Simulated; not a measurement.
# Pt3Se: a trial structure relaxed, part 3 of 3

Where does Pt3Se go from the start given, Cu3Au (L1_2) type (Pm-3m, No. 221)?

DFT PBE, scalar-relativistic, plane waves, PAW. The steps go on from the part before.

### 4 The relaxation

Contents of input.yaml:

```yaml
crystal:
  lattice:
    - [4.033411947, 0.0, 0.0]
    - [0.0, 4.033411947, 0.0]
    - [0.0, 0.0, 4.033411947]
  atoms:
    - { symbol: Pt, position: [0.0, 0.5, 0.5] }
    - { symbol: Pt, position: [0.5, 0.0, 0.5] }
    - { symbol: Pt, position: [0.5, 0.5, 0.0] }
    - { symbol: Se, position: [0.0, 0.0, 0.0] }
basis:
  ecutwfc: 420
kpoints:
  mp_grid: { grid: [12, 12, 12] }
hamiltonian:
  xc: pbe
scf:
  occupations: { method: gaussian, width: 0.1 }
output:
  forces: true
  stress: true
  eigenvalues: true
relax:
  adjacent_minimum: "off"
  f_tol: 0.01
  max_steps: 80
  cell: { stress_tol: 0.05 }
```

On the command line:

```bash
dft run input.yaml --threads 1 --pin off --max-ram 2560MiB --backend cpu --events-out ev --progress --plain --runs-dir out
```

Standard output (excerpt; [...] marks lines left out):

```text
Warning: RAYON_NUM_THREADS=1 ignored (pool sized by the plan → 1); use --threads N
[...]
Pseudopotentials: kind: paw
Pseudopotential: Pt, paw, valence charge 18, recommended cutoff 420 eV (normal), Pt.paw
Pseudopotential: Se, paw, valence charge 16, recommended cutoff 420 eV (normal), Se.paw
Functional definition: PBE
[...]
Crystal: 4 atoms, lattice volume = 65.617 Å³
[...]
  cell:  # Å, volume = 65.7996 Å³
    - [4.037146595753964, 0.0, 6.419766481290786e-35]
    - [6.419766481290786e-35, 4.037146595753964, -7.222237291452134e-35]
    - [6.419766481290786e-35, -6.419766481290786e-35, 4.037146595753964]
  atoms:
    - { symbol: Pt, position: [-1.7247350674224939e-47, 0.5, 0.5] }
    - { symbol: Pt, position: [0.5, -7.408903776375566e-48, 0.5] }
    - { symbol: Pt, position: [0.5, 0.5, -7.238180930518427e-48] }
    - { symbol: Se, position: [-1.7246727361865363e-47, 9.782569946238386e-48, 1.0856956240911967e-47] }
```

Run time: 68 s. Hardware: 1 thread of Intel Xeon Platinum 8259CL at 2.50GHz (Skylake/Cascade Lake), shared host; peak memory 0.53 GiB.

Step by step:

```csv
step,E - E(step 1) (eV/cell),largest force component (eV/Å),pressure (GPa),volume (Å³)
1,0.0000,0.0000,0.51,65.62
2,0.0009,0.0000,-0.96,66.15
3,-0.0002,0.0000,-0.01,65.80
4,-0.0003,0.0000,-0.01,65.80
```

Step 1 is the start. Step 4 repeats the geometry before it on a plane-wave basis chosen anew for that cell, so its energy need not be comparable with the rows above. Step 2 was tried and not accepted.

|  | before | after | change |
| --- | --- | --- | --- |
| a (Å) | 4.033 | 4.037 | +0.1 % |
| b (Å) | 4.033 | 4.037 | +0.1 % |
| c (Å) | 4.033 | 4.037 | +0.1 % |
| volume (Å³/atom) | 16.40 | 16.45 | +0.3 % |
| shortest distance (Å) | 2.852 | 2.855 | +0.1 % |
| space group (0.01 Å) | Pm-3m | Pm-3m | same |

Forces and stress were held to the start's 48 operations: a distortion of lower symmetry was not tested.

### 5 Changed: ecutwfc 51.4 Ry, mp_grid.grid [10, 10, 10], scf.algorithm direct_min

Contents of input.yaml:

```yaml
crystal:
  lattice:
    - [4.0371465958, 0.0, 0.0]
    - [0.0, 4.0371465958, 0.0]
    - [0.0, 0.0, 4.0371465958]
  atoms:
    - { symbol: Pt, position: [0.0, 0.5, 0.5] }
    - { symbol: Pt, position: [0.5, 0.0, 0.5] }
    - { symbol: Pt, position: [0.5, 0.5, 0.0] }
    - { symbol: Se, position: [0.0, 0.0, 0.0] }
basis:
  ecutwfc: "51.4 Ry"
kpoints:
  mp_grid: { grid: [10, 10, 10] }
hamiltonian:
  xc: pbe
scf:
  occupations: { method: gaussian, width: 0.1 }
  algorithm: direct_min
output:
  forces: true
  eigenvalues: true
  stress: true
```

On the command line:

```bash
dft run input.yaml --threads 1 --pin off --max-ram 2560MiB --backend cpu --events-out ev --progress --plain --runs-dir out
```

Standard output (excerpt; [...] marks lines left out):

```text
Warning: RAYON_NUM_THREADS=1 ignored (pool sized by the plan → 1); use --threads N
[...]
[... 4 set-up lines as earlier in the session ...]
[...]
Crystal: 4 atoms, lattice volume = 65.800 Å³
[...]
--- Forces (eV/Å), atoms counted from 1 ---
  atom   1  Pt     0.00000000     0.00000000     0.00000000
  atom   2  Pt    -0.00000000    -0.00000000     0.00000000
  atom   3  Pt     0.00000000    -0.00000000     0.00000000
  atom   4  Se    -0.00000000    -0.00000000     0.00000000
[...]
--- Stress (GPa, compression-positive) ---
       -0.059622      -0.000000       0.000000
       -0.000000      -0.059622       0.000000
       -0.000000       0.000000      -0.059622
  P = ⅓ Tr σ = -0.0596 GPa (-0.596 kbar)
--- Band table (eV; the first three rows and the last of 56) ---
[...]
```

Run time: 64 s. Hardware: 1 thread of Intel Xeon Platinum 8259CL at 2.50GHz (Skylake/Cascade Lake), shared host; peak memory 0.99 GiB.

| run | ending | energy change | pressure (GPa) | gap (eV) | force (eV/Å) | cycles | time |
| --- | --- | --- | --- | --- | --- | --- | --- |
| step 4 | converged | 0 | 0.0 | 0.00 | 0.00 | - | 68 s |
| variant | converged | -3.0 meV/atom | -0.1 | 0.00 | 0.00 | 5 | 64 s |

Changing the cutoff, k-point mesh and solver moves the energy by -3.0 meV/atom. More than one kind of setting changed, and this run alone doesn't tell their shares apart.

### 6 Results

The summary covers parts 1 to 3. Changes of volume or cell count from the first structure of part 1.

Formation energies count from the elements, computed with the same settings in runs not shown here.

```
                          quantity                                                                      value
                              cell  a = 4.037 Å, b = 4.037 Å, c = 4.037 Å, α = 90.00°, β = 90.00°, γ = 90.00°
                       space group                                                            Pm-3m (No. 221)
                            volume                                                              16.45 Å³/atom
                   gap on the mesh                                                               none (metal)
formation energy from the elements                                                             +0.354 eV/atom
```

In words: The space group stayed Pm-3m, and from the first guess the volume went from 17.53 to 16.45 Å³/atom. The formation energy of +0.35 eV/atom is positive, so the elements lie lower than this structure; another structure of the compound can lie lower. Spin-orbit coupling is left out for Pt.
